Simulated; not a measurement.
# H2S2 (SMILES SS) at HF/3-21G

Aim: the electronic atomisation energy of H2S2 at HF/3-21G, from 3 runs. 

The results are computed with an electronic-structure code.

32 further runs of the same task are left out: 32 set aside as unsound or not needed.

### 1 Starting point

H2S2: 4 atoms, total charge 0, spin state singlet. As SMILES, `SS`. The coordinates come from a PBE0-D4/def2-TZVP relaxation.

Bond lengths: S1–S2 2.046 Å, S1–H3 1.347 Å, S2–H4 1.347 Å. Angles: S1–S2–H4 98.6°, S2–S1–H3 98.6°.

### 2 A single-point energy at HF/3-21G

File input.yaml:

```yaml
crystal:
  periodic: [false, false, false]
  atoms:
    - {symbol: S, position_ang: [0.784480, -0.789210, 0.166690]}
    - {symbol: S, position_ang: [0.060220, 1.121560, 0.067360]}
    - {symbol: H, position_ang: [-0.225420, -1.352590, 0.856880]}
    - {symbol: H, position_ang: [-0.619290, 1.020250, -1.090950]}
basis:
  gaussian:
    orbitals: 3-21G.json
hamiltonian:
  xc: hf
accuracy: high
output: {orbitals: {seedname: orbitals}}
```

The basis set 3-21G is read from a file made from the Basis Set Exchange's data (not shown).

On the command line:

```bash
$ dft run input.yaml --threads 1 --pin off --max-ram 3480MiB --events-out events.jsonl --progress --plain --runs-dir runs
```

The log of the run:

```text
Warning: RAYON_NUM_THREADS=1 ignored (pool sized by the plan → 1); use --threads N
Functional definition: HF
  name "HF"
  exchange = exact_x
  correlation = 0
625 factors; integrals over basis functions are off by at most 3.2e-9 eV
mean field evaluation 1: about -21557.4516 eV, gradient 1.2e1 eV
mean field evaluation 2: about -21557.4532 eV, gradient 1.2e1 eV
mean field evaluation 4: about -21558.0042 eV, gradient 2.9e-1 eV
mean field evaluation 8: about -21558.0045 eV, gradient 9.5e-7 eV
mean field -21558.00450280 eV, -792.2420529377 hartree, gradient 1.6e-8 eV, S^2 0.000000; 0 other end points of the search recorded, 0 dependent functions left out
reference -21558.00450280 eV, -792.2420529377 hartree; 17, 17 occupied and 13, 13 virtual orbitals, 625 factors
Total energy: -21558.00450280 eV, -792.2420529377 hartree
```

Run time: 0.16 s. Hardware: 1 thread of Arm Neoverse V2, shared host.

### 3 The H atom at the same level

File input.yaml:

```yaml
crystal:
  periodic: [false, false, false]
  atoms:
    - symbol: H
      position_ang: [0.000000, 0.000000, 0.000000]
basis:
  gaussian:
    orbitals: 3-21G.json
magnetization:
  spin_polarized: true
  initial_magnetization: 1
hamiltonian:
  xc: hf
accuracy: high
```

The basis set 3-21G is read from a file made from the Basis Set Exchange's data (not shown).

Run the same way, it converges to -0.49620 Eh (log not shown).

### 4 The S atom at the same level

File run.yaml:

```yaml
crystal:
  periodic: [false, false, false]
  atoms:
    - {symbol: S, position_ang: [0.000000, 0.000000, 0.000000]}
basis:
  gaussian:
    orbitals: 3-21G.json
magnetization:
  spin_polarized: true
  initial_magnetization: 2
hamiltonian:
  xc: hf
accuracy: high
```

The basis set 3-21G is read from a file made from the Basis Set Exchange's data (not shown).

Run the same way, it converges to -395.55134 Eh (log not shown).

### 5 Results

Level: HF/3-21G.

```
                     quantity          value
       molecule: total energy  -792.24205 Eh
        molecule: HOMO energy      -10.80 eV
        molecule: LUMO energy        2.60 eV
      molecule: HOMO–LUMO gap       13.40 eV
         H atom: total energy    -0.49620 Eh
                 H atom: ⟨S²⟩          0.750
         S atom: total energy  -395.55134 Eh
                 S atom: ⟨S²⟩          2.001
electronic atomisation energy       4.000 eV
```

Taking the molecule apart into free atoms costs 4.00 eV (386 kJ/mol), before zero-point energy and without spin-orbit coupling. Hartree–Fock lacks the correlation of the bonding pairs, which as a rule makes this value much too low; in minimal bases other errors can mask that. The basis has no polarisation functions, which makes bonds too weak.
